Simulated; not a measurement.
# RaTe (hBN): how the settings move a single-point run

Aim: see which settings change the result for RaTe (hBN), by how much, and at what cost.

Computed with an electronic-structure code (reference: DFT PBE, scalar-relativistic, plane waves, PAW, unless a step's input says otherwise).

### Step 1. The structure to begin with

The structure is hexagonal, space group P6_3/mmc (No. 194). The conventional cell has a = 5.868 Å, b = 5.868 Å, c = 17.994 Å, α = 90.00°, β = 90.00°, γ = 120.00°. Ra (site symmetry -6m2) is surrounded by 3 Te at 3.39 Å. Te (site symmetry -6m2) has 3 Ra at 3.39 Å as nearest neighbours.

Structure file:

```
Ra Te
1.0
     5.86796    0.00000    0.00000
    -2.93398    5.08180    0.00000
     0.00000    0.00000   17.99404
Ra Te
2 2
Direct
  0.33333 0.66667 0.25000
  0.66667 0.33333 0.75000
  0.33333 0.66667 0.75000
  0.66667 0.33333 0.25000
```

### Step 2. Baseline

input.yaml reads:

```yaml
crystal:
  lattice:
    - [5.8679578134, 0.0, 0.0]
    - [-2.9339789067, 5.0818005347, 0.0]
    - [0.0, 0.0, 17.9940439875]
  atoms:
    - { symbol: Ra, position: [0.3333333333, 0.6666666667, 0.25] }
    - { symbol: Ra, position: [0.6666666667, 0.3333333333, 0.75] }
    - { symbol: Te, position: [0.3333333333, 0.6666666667, 0.75] }
    - { symbol: Te, position: [0.6666666667, 0.3333333333, 0.25] }
basis:
  ecutwfc: 600
  ecutrho_ratio: 5
kpoints:
  mp_grid: { grid: [6, 6, 2] }
  band_path:
    path:
      - [[0.0, 0.0, 0.0], [0.5, 0.0, 0.0], [0.33333333, 0.33333333, 0.0], [0.0, 0.0, 0.0], [0.0, 0.0, 0.5], [0.5, 0.0, 0.5], [0.33333333, 0.33333333, 0.5], [0.0, 0.0, 0.5]]
      - [[0.5, 0.0, 0.5], [0.5, 0.0, 0.0]]
      - [[0.33333333, 0.33333333, 0.5], [0.33333333, 0.33333333, 0.0]]
    npoints: 14
hamiltonian:
  xc: pbe
scf:
  occupations: { method: gaussian, width: 0.05 }
  n_extra_bands: 19
output:
  forces: true
  stress: true
  eigenvalues: true
  populations: true
  dos: { projected: true, de: 0.02, nscf_kmesh: { grid: [9, 9, 3] } }
  bader: true
  write_density: true
  write_potential: true
  elf: true
  volumetric_format: npy
```

The run is started by

```sh
$ dft run input.yaml --threads 2 --pin off --max-ram 3072MiB --backend cpu --events-out ev --progress --plain --runs-dir out
```

Excerpt of the output:

```text
[...]
Basis set: ecut = 600 eV, 17969 PW (Γ), exchange–correlation on 108×108×324 points (8 copies of the dense FFT grid, shifted against one another)
[...]
k-points: 14 of 72
[...]
SCF iter   1: F=—  HF=-44682.618103 eV  |F-HF|=—  |Δ(HF+E_count)|=         —  Δρ=1.60e-2  dr2=6.12e0  ethr=3.10e-3  ⟨swp⟩=9.4  Hψ=4301  notcnv=0  defer=35
preconditioner: auto → Resta (q_TF=auto, 1.952 Å⁻¹)  ε∞=1.5  [insulator: Δε(μ)=3.290 eV  Ē_g=11.767 eV  σ=0.050 eV  W_gap=1.00  n_scr=64 (ndim 8)  ℏωp=8.5 eV  f_vac=0.482  D(μ)=0.00/eV (n_scr^D=0)  ε∞_Penn≈1.5]
SCF iter   2: F=—  HF=-44680.718430 eV  |F-HF|=—  |Δ(HF+E_count)|=    1.90e0  Δρ=6.47e-3  dr2=5.60e-1  ethr=3.10e-3  ⟨swp⟩=3.3  Hψ=1217  notcnv=0  defer=165
[...]
SCF iter   7: F=—  HF=-44680.681975 eV  |F-HF|=—  |Δ(HF+E_count)|=   1.72e-6  Δρ=6.67e-6  dr2=1.96e-7  ethr=6.65e-9  ⟨swp⟩=2.6  Hψ=995  notcnv=0  defer=165
SCF iter   8: F=-44680.681975 eV  HF=-44680.681975 eV  |F-HF|=5.86e-9  |Δ(HF+E_count)|=   2.36e-8  Δρ=1.32e-6  dr2=1.43e-8  ethr=1.39e-10  ⟨swp⟩=24.6  Hψ=7799  notcnv=0
[...]
SCF converged after 8 iterations
Free energy (F): -44680.681975 eV
[...]
E sigma→0 (E₀):  -44680.681975 eV
Fermi energy:    0.771054 eV
[...]
  P = ⅓ Tr σ = -0.0132 GPa (-0.132 kbar)
[...]
```

It took 2.1 min on 2 threads of Arm Neoverse V2, shared host; peak memory 2.5 GiB.

### Step 3. Variant: accuracy low

input.yaml reads:

```yaml
crystal:
  lattice:
    - [5.867957813377, 0.0, 0.0]
    - [-2.933978906689, 5.08180053472, 0.0]
    - [0.0, 0.0, 17.9940439875]
  atoms:
    - { symbol: Ra, position: [0.3333333333333, 0.6666666666667, 0.25] }
    - { symbol: Ra, position: [0.6666666666667, 0.3333333333333, 0.75] }
    - { symbol: Te, position: [0.3333333333333, 0.6666666666667, 0.75] }
    - { symbol: Te, position: [0.6666666666667, 0.3333333333333, 0.25] }
basis:
  ecutwfc: 600
  ecutrho_ratio: 5
kpoints:
  mp_grid: { grid: [6, 6, 2] }
hamiltonian:
  xc: pbe
scf:
  occupations: { method: gaussian, width: 0.05 }
output:
  forces: true
  stress: true
accuracy: low
```

The run is started by

```sh
$ dft run input.yaml --threads 2 --pin off --max-ram 3072MiB --backend cpu --events-out ev --progress --plain --runs-dir out
```

What it wrote, cut to the lines that bear on the results:

```text
Warning: RAYON_NUM_THREADS=2 ignored (pool sized by the plan → 2); use --threads N
[...]
Pseudopotentials: kind: paw
Pseudopotential: Ra, paw, valence charge 20, recommended cutoff 540 eV (normal), Ra.paw
Pseudopotential: Te, paw, valence charge 16, recommended cutoff 420 eV (normal), Te.paw
Functional definition: PBE
[...]
Crystal: 4 atoms, lattice volume = 536.579 Å³
Basis set: ecut = 600 eV, 17969 PW (Γ), exchange–correlation on 108×108×324 points (8 copies of the dense FFT grid, shifted against one another)
Bands: 41, of which v1, the nominal top of the filled ones, is band 36 counted from 1 (35 counted from 0)
Symmetry: 24 space group operations
Space group: P63/mmc (ITA 194), of the structure as read, at distance tolerance 8.1e-5 Å
k-points: 14 of 72
[...]
SCF iter   1: F=—  HF=-44682.617378 eV  |F-HF|=—  |Δ(HF+E_count)|=         —  Δρ=1.59e-2  dr2=6.04e0  ethr=3.10e-3  ⟨swp⟩=12.1  Hψ=2763  notcnv=0
[...]
SCF iter   8: F=-44680.681975 eV  HF=-44680.681975 eV  |F-HF|=5.03e-9  |Δ(HF+E_count)|=   9.37e-7  Δρ=1.52e-6  dr2=1.51e-8  ethr=1.39e-10  ⟨swp⟩=5.7  Hψ=2363  notcnv=0
[...]
SCF converged after 8 iterations
Free energy (F): -44680.681975 eV
[...]
E sigma→0 (E₀):  -44680.681975 eV
Fermi energy:    0.771076 eV
[...]
--- Forces (eV/Å), atoms counted from 1 ---
  atom   1  Ra     0.00000000    -0.00000000     0.00000000
  atom   2  Ra    -0.00000000     0.00000000     0.00000000
  atom   3  Te     0.00000000    -0.00000000     0.00000000
  atom   4  Te     0.00000000     0.00000000     0.00000000
[...]
--- Stress (GPa, compression-positive) ---
       -0.012822       0.000000       0.000000
       -0.000000      -0.012822       0.000000
        0.000000       0.000000      -0.014023
  P = ⅓ Tr σ = -0.0132 GPa (-0.132 kbar)
```

Run time: 12 s. Hardware: 2 threads of Arm Neoverse V2, shared host; peak memory 1.9 GiB.

The changed input (accuracy level) leaves the energy the same to the digits printed.

### Step 4. Variant: dr2_threshold 1.0e-05, scf.algorithm direct_min

input.yaml reads:

```yaml
crystal:
  lattice:
    - [5.867957813377, 0.0, 0.0]
    - [-2.933978906689, 5.08180053472, 0.0]
    - [0.0, 0.0, 17.9940439875]
  atoms:
    - { symbol: Ra, position: [0.3333333333333, 0.6666666666667, 0.25] }
    - { symbol: Ra, position: [0.6666666666667, 0.3333333333333, 0.75] }
    - { symbol: Te, position: [0.3333333333333, 0.6666666666667, 0.75] }
    - { symbol: Te, position: [0.6666666666667, 0.3333333333333, 0.25] }
basis:
  ecutwfc: 600
  ecutrho_ratio: 5
kpoints:
  mp_grid: { grid: [6, 6, 2] }
hamiltonian:
  xc: pbe
scf:
  occupations: { method: gaussian, width: 0.05 }
  convergence: { dr2_threshold: 1.0e-05 }
  algorithm: direct_min
output:
  forces: true
  stress: true
  write_density: true
  write_potential: true
  elf: true
  volumetric_format: npy
```

The run is started by

```sh
$ dft run input.yaml --threads 2 --pin off --max-ram 3072MiB --backend cpu --events-out ev --progress --plain --runs-dir out
```

What it wrote, cut to the lines that bear on the results:

```text
Warning: scf.convergence.dr2_threshold = 1e-5 eV is looser than this run's default, which is 1e-7 eV or tighter. The error in the forces grows as the threshold's square root, so leave the key out unless less accurate forces are enough
Warning: output.stress: scf.convergence.dr2_threshold = 1e-5 eV is looser than the 4e-10 eV advised for a printed stress (1e-10 eV for each atom of the cell: 4). What an SCF threshold leaves in a stress goes as its square root, and in the free energy as the threshold itself, and one [...]
Warning: RAYON_NUM_THREADS=2 ignored (pool sized by the plan → 2); use --threads N
[...]
[... 4 set-up lines as earlier in the session ...]
[...]
Crystal: 4 atoms, lattice volume = 536.579 Å³
Basis set: ecut = 600 eV, 17969 PW (Γ), exchange–correlation on 108×108×324 points (8 copies of the dense FFT grid, shifted against one another)
Bands: 44, of which v1, the nominal top of the filled ones, is band 36 counted from 1 (35 counted from 0)
[... 2 set-up lines as earlier in the session ...]
k-points: 14 of 72
[...]
SCF iter   1: F=—  HF=-44682.597249 eV  |F-HF|=—  |Δ(HF+E_count)|=         —  Δρ=1.60e-2  dr2=6.14e0  ethr=8.67e-3  ⟨swp⟩=9.7  Hψ=3481  notcnv=0
[...]
SCF iter   7: F=-44680.681975 eV  HF=-44680.681975 eV  |F-HF|=1.19e-7  |Δ(HF+E_count)|=   1.37e-6  Δρ=3.06e-6  dr2=1.23e-7  ethr=2.11e-9  ⟨swp⟩=4.9  Hψ=1444  notcnv=0
[...]
WARN: The output density's exchange-correlation potential varies sharply where the density is thin. Do not read a vacuum level from v_tot or v_xc, or from such a field of the output density. On a cell that repeats whose density bears no net charge and no dipole along the vacuum's axis use [...]
SCF converged after 7 iterations
Stability not checked: this state was not tested for a lower state beside it, because a direct minimisation reached the state, and no test of it is asked (direct_minimisation; see scf.lower_state_search)
Free energy (F): -44680.681975 eV
[...]
E sigma→0 (E₀):  -44680.681975 eV
Fermi energy:    0.771130 eV
[...]
--- Forces (eV/Å), atoms counted from 1 ---
  atom   1  Ra     0.00000000    -0.00000000     0.00000000
  atom   2  Ra     0.00000000     0.00000000     0.00000000
  atom   3  Te     0.00000000    -0.00000000     0.00000000
  atom   4  Te     0.00000000     0.00000000     0.00000000
[...]
--- Stress (GPa, compression-positive) ---
       -0.013002       0.000000       0.000000
       -0.000000      -0.013002       0.000000
        0.000000       0.000000      -0.014101
  P = ⅓ Tr σ = -0.0134 GPa (-0.134 kbar)
--- Band table (eV; the first three rows and the last of 14) ---
[...]
```

Run time: 70 s. Hardware: 2 threads of Arm Neoverse V2, shared host; peak memory 2.4 GiB.

Same state: the changed convergence setting and solver leaves the energy within 0.5 meV/atom.

### Step 5. Again, with occupations.method tetrahedron_uncorrected, width left to its default

input.yaml reads:

```yaml
crystal:
  lattice:
    - [5.867957813377, 0.0, 0.0]
    - [-2.933978906689, 5.08180053472, 0.0]
    - [0.0, 0.0, 17.9940439875]
  atoms:
    - { symbol: Ra, position: [0.3333333333333, 0.6666666666667, 0.25] }
    - { symbol: Ra, position: [0.6666666666667, 0.3333333333333, 0.75] }
    - { symbol: Te, position: [0.3333333333333, 0.6666666666667, 0.75] }
    - { symbol: Te, position: [0.6666666666667, 0.3333333333333, 0.25] }
basis:
  ecutwfc: 600
  ecutrho_ratio: 5
kpoints:
  mp_grid: { grid: [6, 6, 2] }
hamiltonian:
  xc: pbe
scf:
  occupations: { method: tetrahedron_uncorrected }
output:
  forces: true
  stress: true
  write_density: true
  write_potential: true
  elf: true
  volumetric_format: npy
```

The run is started by

```sh
$ dft run input.yaml --threads 2 --pin off --max-ram 3072MiB --backend cpu --events-out ev --progress --plain --runs-dir out
```

What it wrote, cut to the lines that bear on the results:

```text
Warning: RAYON_NUM_THREADS=2 ignored (pool sized by the plan → 2); use --threads N
band count auto-derived: 45 (N_el = 72.0; filled up to band 36; 44 by the electrons, moments and atoms)
[...]
[... 4 set-up lines as earlier in the session ...]
[...]
Crystal: 4 atoms, lattice volume = 536.579 Å³
Basis set: ecut = 600 eV, 17969 PW (Γ), exchange–correlation on 108×108×324 points (8 copies of the dense FFT grid, shifted against one another)
Bands: 45, of which v1, the nominal top of the filled ones, is band 36 counted from 1 (35 counted from 0)
[... 2 set-up lines as earlier in the session ...]
k-points: 14 of 72
[...]
SCF iter   1: F=—  HF=-44682.619318 eV  |F-HF|=—  |Δ(HF+E_count)|=         —  Δρ=1.59e-2  dr2=6.01e0  ethr=3.10e-3  ⟨swp⟩=11.5  Hψ=3302  notcnv=0  defer=2
[...]
SCF iter   8: F=-44680.681975 eV  HF=-44680.681975 eV  |F-HF|=1.03e-9  |Δ(HF+E_count)|=   9.41e-8  Δρ=1.55e-6  dr2=1.92e-8  ethr=1.39e-10  ⟨swp⟩=18.8  Hψ=5244  notcnv=0
[...]
WARN: The output density's exchange-correlation potential varies sharply where the density is thin. Do not read a vacuum level from v_tot or v_xc, or from such a field of the output density. On a cell that repeats whose density bears no net charge and no dipole along the vacuum's axis use [...]
SCF converged after 8 iterations
Free energy (F): -44680.681975 eV
[...]
E sigma→0 (E₀):  -44680.681975 eV
Fermi energy:    -0.223674 eV
[...]
--- Forces (eV/Å), atoms counted from 1 ---
  atom   1  Ra    -0.00000000    -0.00000000     0.00000000
  atom   2  Ra     0.00000000     0.00000000     0.00000000
  atom   3  Te     0.00000000    -0.00000000     0.00000000
  atom   4  Te     0.00000000     0.00000000     0.00000000
[...]
--- Stress (GPa, compression-positive) ---
       -0.012811      -0.000000       0.000000
        0.000000      -0.012811       0.000000
        0.000000       0.000000      -0.014013
  P = ⅓ Tr σ = -0.0132 GPa (-0.132 kbar)
--- Band table (eV; the first three rows and the last of 14) ---
[...]
```

It took 17 s on 2 threads of Arm Neoverse V2, shared host; peak memory 2 GiB.

The changed input (smearing) leaves the energy the same to the digits printed.

### Step 6. Changing settings: xc pbesol, lower_state_search standard

input.yaml reads:

```yaml
crystal:
  lattice:
    - [5.867957813377, 0.0, 0.0]
    - [-2.933978906689, 5.08180053472, 0.0]
    - [0.0, 0.0, 17.9940439875]
  atoms:
    - { symbol: Ra, position: [0.3333333333333, 0.6666666666667, 0.25] }
    - { symbol: Ra, position: [0.6666666666667, 0.3333333333333, 0.75] }
    - { symbol: Te, position: [0.3333333333333, 0.6666666666667, 0.75] }
    - { symbol: Te, position: [0.6666666666667, 0.3333333333333, 0.25] }
basis:
  ecutwfc: 600
  ecutrho_ratio: 5
kpoints:
  mp_grid: { grid: [6, 6, 2] }
hamiltonian:
  xc: pbesol
scf:
  occupations: { method: gaussian, width: 0.05 }
  lower_state_search: standard
output:
  forces: true
  stress: true
```

The run is started by

```sh
$ dft run input.yaml --threads 2 --pin off --max-ram 3072MiB --backend cpu --events-out ev --progress --plain --runs-dir out
```

What it wrote, cut to the lines that bear on the results:

```text
Warning: RAYON_NUM_THREADS=2 ignored (pool sized by the plan → 2); use --threads N
[...]
[... 3 set-up lines as earlier in the session ...]
Functional definition: PBEsol
[...]
Crystal: 4 atoms, lattice volume = 536.579 Å³
Basis set: ecut = 600 eV, 17969 PW (Γ), exchange–correlation on 108×108×324 points (8 copies of the dense FFT grid, shifted against one another)
Bands: 41, of which v1, the nominal top of the filled ones, is band 36 counted from 1 (35 counted from 0)
[... 2 set-up lines as earlier in the session ...]
k-points: 14 of 72
[...]
SCF iter   1: F=—  HF=-44179.577593 eV  |F-HF|=—  |Δ(HF+E_count)|=         —  Δρ=1.58e-2  dr2=5.95e0  ethr=3.10e-3  ⟨swp⟩=12.1  Hψ=2794  notcnv=0
[...]
SCF iter   8: F=-44177.652987 eV  HF=-44177.652987 eV  |F-HF|=3.21e-8  |Δ(HF+E_count)|=   7.94e-7  Δρ=1.92e-6  dr2=2.53e-8  ethr=1.39e-10  ⟨swp⟩=6.0  Hψ=2396  notcnv=0
[...]
SCF converged after 8 iterations
Free energy (F): -44177.652987 eV
[...]
E sigma→0 (E₀):  -44177.652987 eV
Fermi energy:    0.736064 eV
[...]
--- Forces (eV/Å), atoms counted from 1 ---
  atom   1  Ra    -0.00000000    -0.00000000     0.00000000
  atom   2  Ra     0.00000000     0.00000000     0.00000000
  atom   3  Te     0.00000000    -0.00000000     0.00000000
  atom   4  Te     0.00000000     0.00000000     0.00000000
[...]
--- Stress (GPa, compression-positive) ---
       -0.464386       0.000000       0.000000
        0.000000      -0.464386       0.000000
        0.000000       0.000000      -0.012900
  P = ⅓ Tr σ = -0.3139 GPa (-3.139 kbar)
```

It took 13 s on 2 threads of Arm Neoverse V2, shared host; peak memory 1.9 GiB.

A change of functional puts the total energy on another scale; the pressure goes from 0.0 to -0.3 GPa and the gap on the mesh goes from 1.99 to 2.06 eV. The search for lower states changed too.

### Step 7. Variant: occupations.method tetrahedron, mixing.algorithm broyden, mixing.beta 0.5, width left to its default

input.yaml reads:

```yaml
crystal:
  lattice:
    - [5.867957813377, 0.0, 0.0]
    - [-2.933978906689, 5.08180053472, 0.0]
    - [0.0, 0.0, 17.9940439875]
  atoms:
    - { symbol: Ra, position: [0.3333333333333, 0.6666666666667, 0.25] }
    - { symbol: Ra, position: [0.6666666666667, 0.3333333333333, 0.75] }
    - { symbol: Te, position: [0.3333333333333, 0.6666666666667, 0.75] }
    - { symbol: Te, position: [0.6666666666667, 0.3333333333333, 0.25] }
basis:
  ecutwfc: 600
  ecutrho_ratio: 5
kpoints:
  mp_grid: { grid: [6, 6, 2] }
hamiltonian:
  xc: pbe
scf:
  occupations: { method: tetrahedron }
  mixing: { algorithm: broyden, beta: 0.5 }
output:
  forces: true
  stress: true
  write_density: true
  write_potential: true
  elf: true
  volumetric_format: npy
```

The run is started by

```sh
$ dft run input.yaml --threads 2 --pin off --max-ram 3072MiB --backend cpu --events-out ev --progress --plain --runs-dir out
```

What it wrote, cut to the lines that bear on the results:

```text
Warning: output.forces, output.stress, relax.cell or npt_langevin: where a Kohn–Sham band that disperses or a degenerate level is filled in part under the method tetrahedron, the forces or the stress that this run publishes need not agree with its energy (scf.occupations.method in the [...]
Warning: RAYON_NUM_THREADS=2 ignored (pool sized by the plan → 2); use --threads N
band count auto-derived: 45 (N_el = 72.0; filled up to band 36; 44 by the electrons, moments and atoms)
[...]
[... 4 set-up lines as earlier in the session ...]
[...]
Crystal: 4 atoms, lattice volume = 536.579 Å³
Basis set: ecut = 600 eV, 17969 PW (Γ), exchange–correlation on 108×108×324 points (8 copies of the dense FFT grid, shifted against one another)
Bands: 45, of which v1, the nominal top of the filled ones, is band 36 counted from 1 (35 counted from 0)
[... 2 set-up lines as earlier in the session ...]
k-points: 14 of 72
[...]
WARN: The output density's exchange-correlation potential varies sharply where the density is thin. Do not read a vacuum level from v_tot or v_xc, or from such a field of the output density. On a cell that repeats whose density bears no net charge and no dipole along the vacuum's axis use [...]
SCF converged after 11 iterations
Stability not checked: this state was not tested for a lower state beside it, because cold or Methfessel-Paxton smearing, or corrected tetrahedra, fill the levels in a way that the test cannot read (fill_not_monotonic; see scf.lower_state_search)
an eigenvalue changed by more than its tolerance at an iteration that met the thresholds in force, so the SCF went on 2 times: the last check found none over its tolerance
Free energy (F): -44680.681975 eV
[...]
E sigma→0 (E₀):  -44680.681975 eV
Fermi energy:    -0.223630 eV
[...]
--- Forces (eV/Å), atoms counted from 1 ---
  atom   1  Ra     0.00000000    -0.00000000     0.00000000
  atom   2  Ra    -0.00000000     0.00000000     0.00000000
  atom   3  Te    -0.00000000    -0.00000000     0.00000000
  atom   4  Te     0.00000000     0.00000000     0.00000000
[...]
--- Stress (GPa, compression-positive) ---
       -0.012857       0.000000       0.000000
       -0.000000      -0.012857       0.000000
        0.000000       0.000000      -0.014021
  P = ⅓ Tr σ = -0.0132 GPa (-0.132 kbar)
--- Band table (eV; the first three rows and the last of 14) ---
[...]
```

Run time: 25 s. Hardware: 2 threads of Arm Neoverse V2, shared host; peak memory 2 GiB.

The changed input (smearing and mixing) leaves the energy the same to the digits printed.

### Step 8. Comparison

```csv
run,ending,energy change,pressure (GPa),gap (eV),force (eV/Å),cycles,time
reference,converged,0,0.0,1.99,0.00,8,2.1 min (other work)
1: accuracy low,converged,0.0 meV/atom,0.0,1.99,0.00,8,12 s
"2: dr2_threshold 1.0e-05, scf.algorithm direct_min",converged,0.0 meV/atom,0.0,1.99,0.00,7,70 s
"3: occupations.method tetrahedron_uncorrected, width left to its default",converged,0.0 meV/atom (σ→0),0.0,1.99,0.00,8,17 s
"4: xc pbesol, lower_state_search standard",converged,not comparable,-0.3,2.06,0.00,8,13 s
"5: occupations.method tetrahedron, mixing.algorithm broyden, mixing.beta 0.5, width left to its default",converged,0.0 meV/atom (σ→0),0.0,1.99,0.00,11,25 s
```

Times don't compare one to one where runs were asked for different outputs or read a saved state (see the inputs); cycles count all SCF loops of a run, searches for a lower state included, where those made up much of it.

Residual by cycle in the longest SCF loop of each run; runs are numbered as in the table. The quantity is the density residual dr2, in eV.

```csv
cycle,reference,run 1,run 2,run 3,run 4,run 5
1,6.12,6.04,6.14,6.01,5.95,6.01
2,0.56,0.677,2.39,0.642,0.67,0.642
3,0.0944,0.0944,0.0887,0.0912,0.0942,0.125
4,0.00359,0.00342,0.00111,0.0036,0.0038,0.00549
5,7.8e-5,1.1e-4,3.4e-5,9.8e-5,1.2e-4,4.6e-4
6,4.8e-6,6.4e-6,4.1e-6,6.2e-6,8.4e-6,1.1e-4
7,2.0e-7,3.4e-7,1.2e-7,2.5e-7,4.6e-7,1.7e-5
8,1.4e-8,1.5e-8,-,1.9e-8,2.5e-8,7.9e-7
9,-,-,-,-,-,4.7e-8
10,-,-,-,-,-,1.9e-9
11,-,-,-,-,-,1.6e-10
```

Among the runs that keep the physical model, none moves the energy noticeably. The pressure spans -0.3 to 0.0 GPa over the reference and the variants of the same charge on sound settings (3 of 5 variants). The gap of the sound run lacks spin-orbit coupling.
